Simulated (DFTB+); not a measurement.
# DFTB2 run of C6H7N (2-methylpyridine), part 2 of 2

DFTB+ 25.1. Earlier steps stand in the parts before.

## (3) The distorted shape

The input, geo.gen:

```
14 C
C N H
   1  1      1.875489      1.385681      1.565889
   2  1      0.843439      1.053081      0.533989
   3  1      0.307029     -0.229649      0.435139
   4  1     -0.643961     -0.484519     -0.535711
   5  1     -1.031511      0.546561     -1.378911
   6  1     -0.439781      1.786171     -1.201871
   7  2      0.469459      2.034501     -0.275141
   8  3      1.482239      1.210551      2.565719
   9  3      2.756389      0.758451      1.436389
  10  3      2.160869      2.428921      1.470329
  11  3      0.633909     -1.007009      1.110079
  12  3     -1.425200     -2.257490     -0.714560
  13  3     -1.771471      0.390601     -2.148621
  14  3     -0.703031      2.628011     -1.829351
```

The input, dftb_in.hsd:

```
Geometry = GenFormat {
  <<< "geo.gen"
}

Hamiltonian = DFTB {
  SCC = Yes
  SlaterKosterFiles = Type2FileNames {
    Prefix = "slakos/"
    Separator = ""
    Suffix = ".spl"
    LowerCaseTypeName = Yes
  }
  MaxAngularMomentum {
    C = "p"
    N = "p"
    H = "s"
  }
  SCCTolerance = 1e-08
  MaxSCCIterations = 300
  Filling = Fermi {
    Temperature [Kelvin] = 300
  }
  SpinPolarisation = Colinear {
    UnpairedElectrons = 0
  }
  SpinConstants {
    ShellResolvedSpin = No
    C = -0.023
    N = -0.026
    H = -0.072
  }
}

Analysis {
  PrintForces = Yes
}

Options {
  WriteResultsTag = Yes
}

InputVersion = 25.1
```

The run is started by

```bash
dftb+ > run.log
```

The program printed:

```text
|  DFTB+ development version (commit: a23bfb2)

Reading input file 'dftb_in.hsd'
Parser version: 14

--------------------------------------------------------------------------------
Reading SK-files:
./slakos/cc.spl
./slakos/cn.spl
./slakos/ch.spl
./slakos/nn.spl
./slakos/nh.spl
./slakos/hh.spl
Done.

Processed input in HSD format written to 'dftb_pin.hsd'

Starting initialization...
--------------------------------------------------------------------------------
OpenMP threads:              1
Chosen random seed:          1697590603
Current stacksize:           unlimited
Mode:                        Static calculation
Self consistent charges:     Yes
SCC-tolerance:                 0.100000E-07
Max. scc iterations:                    300
Shell resolved Hubbard:      No
Spin polarisation:           Yes
Nr. of up electrons:            18.000000
Nr. of down electrons:          18.000000
Periodic boundaries:         No
Electronic solver:           Relatively robust
Mixer:                       Broyden mixer
Mixing parameter:                  0.200000
Nr. of chrg. vec. in memory:            300
Max. SCC-cycles:                        300
Electronic temperature:              0.950045E-03 H      0.258520E-01 eV
Initial charges:             Set automatically (system chrg:   0.000E+00)
Included shells:             C:  s, p
                             N:  s, p
                             H:  s
Spin coupling constants:     C   1(s)-1(s):  -0.230000E-01
                             C   1(s)-2(p):  -0.230000E-01
                             C   2(p)-1(s):  -0.230000E-01
                             C   2(p)-2(p):  -0.230000E-01
                             N   1(s)-1(s):  -0.260000E-01
                             N   1(s)-2(p):  -0.260000E-01
                             N   2(p)-1(s):  -0.260000E-01
                             N   2(p)-2(p):  -0.260000E-01
                             H   1(s)-1(s):  -0.720000E-01
Extra options:
                             Mulliken analysis
                             Force calculation
Force type                   original

--------------------------------------------------------------------------------

***  Geometry step: 0

 iSCC Total electronic   Diff electronic      SCC error
    1   -0.15743341E+02    0.00000000E+00    0.48965402E+00
    2   -0.15738188E+02   -0.15743341E+02    0.17750902E+00
    3   -0.15750256E+02    0.51525098E-02    0.99849784E-01
    4   -0.15753115E+02   -0.12067604E-01    0.26746090E-01
    5   -0.15753389E+02   -0.28593203E-02    0.50731634E-02
    6   -0.15753403E+02   -0.27424174E-03    0.22030241E-02
    7   -0.15753404E+02   -0.13833691E-04    0.44544568E-03
    8   -0.15753405E+02   -0.13739476E-05    0.14018424E-03
    9   -0.15753405E+02   -0.10068706E-06    0.21030496E-04
   10   -0.15753405E+02   -0.45933621E-08    0.40490872E-05
   11   -0.15753405E+02   -0.23839419E-09    0.15613935E-05
   12   -0.15753405E+02   -0.47410964E-11    0.34628881E-06
   13   -0.15753405E+02   -0.17248425E-11    0.46328337E-07
   14   -0.15753405E+02   -0.44408921E-13    0.25576768E-07
   15   -0.15753405E+02    0.17763568E-14    0.47006273E-08

Total Energy:                      -15.1903222769 H         -413.3497 eV
Extrapolated to 0K:                -15.1903222769 H         -413.3497 eV
Total Mermin free energy:          -15.1903222769 H         -413.3497 eV
Force related energy:              -15.1903222769 H         -413.3497 eV

--------------------------------------------------------------------------------
--------------------------------------------------------------------------------
SCC                                    +       0.02 ( 86.9%)       0.04 ( 90.2%)
--------------------------------------------------------------------------------
Missing                                +       0.00 ( 13.1%)       0.00 (  9.8%)
Total                                  =       0.03 (100.0%)       0.04 (100.0%)
--------------------------------------------------------------------------------
```

detailed.out:

```text
Fermi distribution function

Calculation with static geometry

********************************************************************************
 iSCC Total electronic   Diff electronic      SCC error
   15   -0.15753405E+02    0.17763568E-14    0.47006273E-08
********************************************************************************

 Total charge:    -0.00000000

 Atomic gross charges (e)
 Atom           Charge
    1      -0.20560586
    2       0.18063224
    3      -0.11187506
    4       0.00793356
    5      -0.09713919
    6       0.08091720
    7      -0.23544683
    8       0.07279638
    9       0.07258103
   10       0.07886168
   11       0.08385550
   12      -0.06904502
   13       0.08379366
   14       0.05774068

Nr. of electrons (up):     18.00000000
Atom populations (up)
 Atom       Population
    1       2.10280293
    2       1.90968388
    3       2.05593753
    4       1.99603322
    5       2.04856959
    6       1.95954140
    7       2.61772341
    8       0.46360181
    9       0.46370948
   10       0.46056916
   11       0.45807225
   12       0.53452251
   13       0.45810317
   14       0.47112966

l-shell populations (up)
 Atom Sh.   l       Population
    1   1   0       0.62744057
    1   2   1       1.47536236
    2   1   0       0.57354490
    2   2   1       1.33613898
    3   1   0       0.60645685
    3   2   1       1.44948068
    4   1   0       0.64896516
    4   2   1       1.34706806
    5   1   0       0.60468106
    5   2   1       1.44388854
    6   1   0       0.58726372
    6   2   1       1.37227768
    7   1   0       0.73257354
    7   2   1       1.88514988
    8   1   0       0.46360181
    9   1   0       0.46370948
   10   1   0       0.46056916
   11   1   0       0.45807225
   12   1   0       0.53452251
   13   1   0       0.45810317
   14   1   0       0.47112966

Orbital populations (up)
 Atom Sh.   l   m       Population  Label
    1   1   0   0       0.62744057  s
    1   2   1  -1       0.49631170  p_y
    1   2   1   0       0.48987216  p_z
    1   2   1   1       0.48917851  p_x
    2   1   0   0       0.57354490  s
    2   2   1  -1       0.43172114  p_y
    2   2   1   0       0.45049619  p_z
    2   2   1   1       0.45392166  p_x
    3   1   0   0       0.60645685  s
    3   2   1  -1       0.46744671  p_y
    3   2   1   0       0.49038685  p_z
    3   2   1   1       0.49164712  p_x
    4   1   0   0       0.64896516  s
    4   2   1  -1       0.43247397  p_y
    4   2   1   0       0.45914679  p_z
    4   2   1   1       0.45544730  p_x
    5   1   0   0       0.60468106  s
    5   2   1  -1       0.45569942  p_y
    5   2   1   0       0.49072723  p_z
    5   2   1   1       0.49746189  p_x
    6   1   0   0       0.58726372  s
    6   2   1  -1       0.45227256  p_y
    6   2   1   0       0.46269127  p_z
    6   2   1   1       0.45731384  p_x
    7   1   0   0       0.73257354  s
    7   2   1  -1       0.76347422  p_y
    7   2   1   0       0.53376770  p_z
    7   2   1   1       0.58790796  p_x
    8   1   0   0       0.46360181  s
    9   1   0   0       0.46370948  s
   10   1   0   0       0.46056916  s
   11   1   0   0       0.45807225  s
   12   1   0   0       0.53452251  s
   13   1   0   0       0.45810317  s
   14   1   0   0       0.47112966  s

Nr. of electrons (down):     18.00000000
Atom populations (down)
 Atom       Population
    1       2.10280293
    2       1.90968388
    3       2.05593753
    4       1.99603322
    5       2.04856959
    6       1.95954140
    7       2.61772341
    8       0.46360181
    9       0.46370948
   10       0.46056916
   11       0.45807225
   12       0.53452251
   13       0.45810317
   14       0.47112966

l-shell populations (down)
 Atom Sh.   l       Population
    1   1   0       0.62744057
    1   2   1       1.47536236
    2   1   0       0.57354490
    2   2   1       1.33613898
    3   1   0       0.60645685
    3   2   1       1.44948068
    4   1   0       0.64896516
    4   2   1       1.34706806
    5   1   0       0.60468106
    5   2   1       1.44388854
    6   1   0       0.58726372
    6   2   1       1.37227768
    7   1   0       0.73257354
    7   2   1       1.88514988
    8   1   0       0.46360181
    9   1   0       0.46370948
   10   1   0       0.46056916
   11   1   0       0.45807225
   12   1   0       0.53452251
   13   1   0       0.45810317
   14   1   0       0.47112966

Orbital populations (down)
 Atom Sh.   l   m       Population  Label
    1   1   0   0       0.62744057  s
    1   2   1  -1       0.49631170  p_y
    1   2   1   0       0.48987216  p_z
    1   2   1   1       0.48917851  p_x
    2   1   0   0       0.57354490  s
    2   2   1  -1       0.43172114  p_y
    2   2   1   0       0.45049619  p_z
    2   2   1   1       0.45392166  p_x
    3   1   0   0       0.60645685  s
    3   2   1  -1       0.46744671  p_y
    3   2   1   0       0.49038685  p_z
    3   2   1   1       0.49164712  p_x
    4   1   0   0       0.64896516  s
    4   2   1  -1       0.43247397  p_y
    4   2   1   0       0.45914679  p_z
    4   2   1   1       0.45544730  p_x
    5   1   0   0       0.60468106  s
    5   2   1  -1       0.45569942  p_y
    5   2   1   0       0.49072723  p_z
    5   2   1   1       0.49746189  p_x
    6   1   0   0       0.58726372  s
    6   2   1  -1       0.45227256  p_y
    6   2   1   0       0.46269127  p_z
    6   2   1   1       0.45731384  p_x
    7   1   0   0       0.73257354  s
    7   2   1  -1       0.76347422  p_y
    7   2   1   0       0.53376770  p_z
    7   2   1   1       0.58790796  p_x
    8   1   0   0       0.46360181  s
    9   1   0   0       0.46370948  s
   10   1   0   0       0.46056916  s
   11   1   0   0       0.45807225  s
   12   1   0   0       0.53452251  s
   13   1   0   0       0.45810317  s
   14   1   0   0       0.47112966  s

Spin  up
Fermi level:                        -0.1772879825 H           -4.8243 eV
Band energy:                        -7.6486925137 H         -208.1315 eV
TS:                                  0.0000000000 H            0.0000 eV
Band free energy (E-TS):            -7.6486925137 H         -208.1315 eV
Extrapolated E(0K):                 -7.6486925137 H         -208.1315 eV
Input / Output electrons (up):     18.0000000000     18.0000000000

Spin  down
Fermi level:                        -0.1772879825 H           -4.8243 eV
Band energy:                        -7.6486925137 H         -208.1315 eV
TS:                                  0.0000000000 H            0.0000 eV
Band free energy (E-TS):            -7.6486925137 H         -208.1315 eV
Extrapolated E(0K):                 -7.6486925137 H         -208.1315 eV
Input / Output electrons (down):     18.0000000000     18.0000000000

Energy H0:                         -15.7610176524 H         -428.8791 eV
Energy SCC:                          0.0076131187 H            0.2072 eV
Energy SPIN:                         0.0000000000 H            0.0000 eV
Total Electronic energy:           -15.7534045337 H         -428.6719 eV
Repulsive energy:                    0.5630822569 H           15.3222 eV
Total energy:                      -15.1903222769 H         -413.3497 eV
Extrapolated to 0:                 -15.1903222769 H         -413.3497 eV
Total Mermin free energy:          -15.1903222769 H         -413.3497 eV
Force related energy:              -15.1903222769 H         -413.3497 eV

Non-constrained calculation

SCC converged

Total Forces
    1     -0.005729873330     -0.004988961904     -0.005018140295
    2      0.013354367391      0.009258800169      0.011342353010
    3     -0.009253862330     -0.023552281808     -0.001121914152
    4     -0.023269894897     -0.051964592278     -0.005621892394
    5     -0.010489430466     -0.023833474032     -0.002354325288
    6      0.002848659836      0.010133636901     -0.000687033411
    7      0.007380737665      0.012321283948      0.003450127571
    8     -0.000794806435     -0.000476833072      0.006516771432
    9      0.005631682096     -0.002629454769      0.000662207714
   10      0.002917900849      0.005233432412      0.001213199736
   11      0.004856817227     -0.007930032439      0.008604641540
   12      0.030096461450      0.068239291797      0.006903276096
   13     -0.008521366136      0.000094340125     -0.009694978381
   14     -0.009027392922      0.010094844949     -0.014194293176

Maximal derivative component:        0.682393E-01 au

Dipole moment:    0.23104879    0.24605526    0.16399087 au
Dipole moment:    0.58726750    0.62541015    0.41682324 Debye
```

It took 0.1 s on 1 thread of Intel Xeon Platinum 8488C (Sapphire Rapids), shared host.

## (4) Results

What follows sums up all 2 parts.

Level: DFTB2.

| quantity | value |
| --- | --- |
| first shape: total energy | -15.31535 Eh |
| first shape: dipole moment | 0.86 D |
| first shape: HOMO energy | -5.98 eV |
| first shape: LUMO energy | -1.41 eV |
| first shape: HOMO–LUMO gap | 4.58 eV |
| first shape: largest force on an atom | 1.028 eV/Å |
| distorted shape: total energy | -15.19032 Eh |
| distorted shape: dipole moment | 0.95 D |
| distorted shape: HOMO energy | -6.20 eV |
| distorted shape: LUMO energy | -3.45 eV |
| distorted shape: HOMO–LUMO gap | 2.75 eV |
| distorted shape: largest force on an atom | 3.852 eV/Å |
| energy change with the C4–H12 bond stretched from 1.081 to 1.946 Å | 3.402 eV |

**Reading.** With the C4–H12 bond stretched from 1.081 to 1.946 Å the energy rises by 3.40 eV (328 kJ/mol). The first shape isn't relaxed at this level, so the change isn't measured from a minimum. The largest force (first shape) is 1.03 eV/Å: the shape isn't a stationary point for this species at this level. The dipole (first shape) comes from point charges on the atoms alone, without atomic dipoles, so it is partial. Mulliken charges (first shape) run from -0.24 on N7 to +0.18 on C2. The dipole (distorted shape) comes from point charges on the atoms alone, without atomic dipoles, so it is partial.
